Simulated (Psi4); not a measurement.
# Si2H4SCl (SMILES [SiH2]S[SiH2]Cl) at UPBE/cc-pVTZ (density fitting, sweep point 2)

Wanted: a single-point energy of Si2H4SCl. 

The results are computed with Psi4 1.11.

6 further runs of the same task are left out: 1 that didn't finish, 5 set aside as unsound or not needed.

### Step 1. The molecule

Si2H4SCl has 8 atoms, charge 0, and is taken as a doublet. SMILES: `[SiH2]S[SiH2]Cl`. The shape is that of a PBE0-D4/def2-TZVP optimisation. This is one conformer, not always the lowest.

Bond lengths: Si1–S2 2.139 Å, S2–Si3 2.122 Å, Si3–Cl4 2.053 Å, Si1–H5 1.491 Å, Si1–H6 1.489 Å, Si3–H7 1.479 Å, Si3–H8 1.478 Å. Angles: Si1–S2–Si3 98.4°, S2–Si3–Cl4 111.9°, S2–Si1–H5 109.8°, S2–Si1–H6 106.4°, S2–Si3–H7 111.0°, S2–Si3–H8 106.5°, Cl4–Si3–H7 106.7°, Cl4–Si3–H8 108.7°, H5–Si1–H6 111.1°, H7–Si3–H8 112.1°.

### Step 2. A single-point energy at UPBE/cc-pVTZ (density fitting, sweep point 2)

File clh4ssi2.in:

```
memory 1600 mb

molecule system {
  0 2
  Si    -0.830000     1.647200     0.145600
  S      0.976900     0.723000     0.822600
  Si     0.614000    -1.237900     0.096600
  Cl    -1.107300    -2.038700     0.879200
  H     -1.242500     1.052400    -1.158400
  H     -0.531700     3.098400     0.001500
  H      0.452700    -1.236900    -1.373300
  H      1.760100    -2.064600     0.530300
  units angstrom
  symmetry c1
}

set basis cc-pVTZ
set reference uks
set scf_type df
set soscf true

e_tot, wfn = energy('pbe', return_wfn=True)
```

Run with:

```console
psi4 -i clh4ssi2.in -o clh4ssi2.out -n 1
```

clh4ssi2.out:

```text
[...]
  Running in c1 symmetry.
[...]
  Nuclear repulsion =  330.233277167584390
[...]
  Multiplicity = 2
[...]
  Nalpha       = 33
  Nbeta        = 32
[...]
    Number of basis functions: 192
[...]
   @DF-UKS iter   1: -1439.08111376387978   -6.04453e-02   2.89567e-03 DIIS/ADIIS
[...]
   @DF-UKS iter   6: -1439.22663341145631   -8.81412e-08   8.38839e-08 SOKS, nmicro=conv
[...]
   @S^2 Observed:                7.523205818E-01
[...]
    Orbital Energies [Eh]
    ---------------------
    Alpha Occupied:
       1A   -100.702238     2A    -88.094552     3A    -65.485539
       4A    -65.459638     5A     -9.187614     6A     -7.694098
       7A     -7.009862     8A     -7.003886     9A     -7.003549
      10A     -5.715226    11A     -5.713350    12A     -5.710105
      13A     -5.110334    14A     -5.086346    15A     -3.523240
      16A     -3.521235    17A     -3.518933    18A     -3.499834
      19A     -3.497429    20A     -3.494989    21A     -0.765210
      22A     -0.680811    23A     -0.502692    24A     -0.470359
      25A     -0.369011    26A     -0.365501    27A     -0.354457
      28A     -0.319224    29A     -0.314562    30A     -0.291391
      31A     -0.283706    32A     -0.266766    33A     -0.188665
[...]
  @DF-UKS Final Energy: -1439.22663341145631
   => Energetics <=
    Nuclear Repulsion Energy =            330.2332771675843901
    One-Electron Energy =               -2648.4077000371830763
    Two-Electron Energy =                 975.5087625503197160
    DFT Exchange-Correlation Energy =     -96.5609730921770932
    Empirical Dispersion Energy =           0.0000000000000000
    VV10 Nonlocal Energy =                  0.0000000000000000
    Total Energy =                      -1439.2266334114563051
[...]
 Multipole Moments:
 ------------------------------------------------------------------------------------
     Multipole            Electronic (a.u.)      Nuclear  (a.u.)        Total (a.u.)
 ------------------------------------------------------------------------------------
 L = 1.  Multiply by 2.5417464519 to convert [e a0] to [Debye]
 Dipole X            :         -1.6142686            1.7454057            0.1311371
 Dipole Y            :         -3.4154571            3.5112591            0.0958020
 Dipole Z            :          3.7679139           -4.0669906           -0.2990767
 Magnitude           :                                                    0.3403261
[...]
```

Wall time 46 s (1 thread of Intel Xeon 6975P-C (Granite Rapids), shared host); peak memory 1.2 GiB.

### Step 3. Summary of results

Level: UPBE/cc-pVTZ (density fitting, sweep point 2).

```
                          quantity           value
                      total energy  -1439.22663 Eh
                     dipole moment          0.87 D
HOMO energy (highest over α and β)        -5.13 eV
 LUMO energy (lowest over α and β)        -3.63 eV
                              ⟨S²⟩           0.752
```
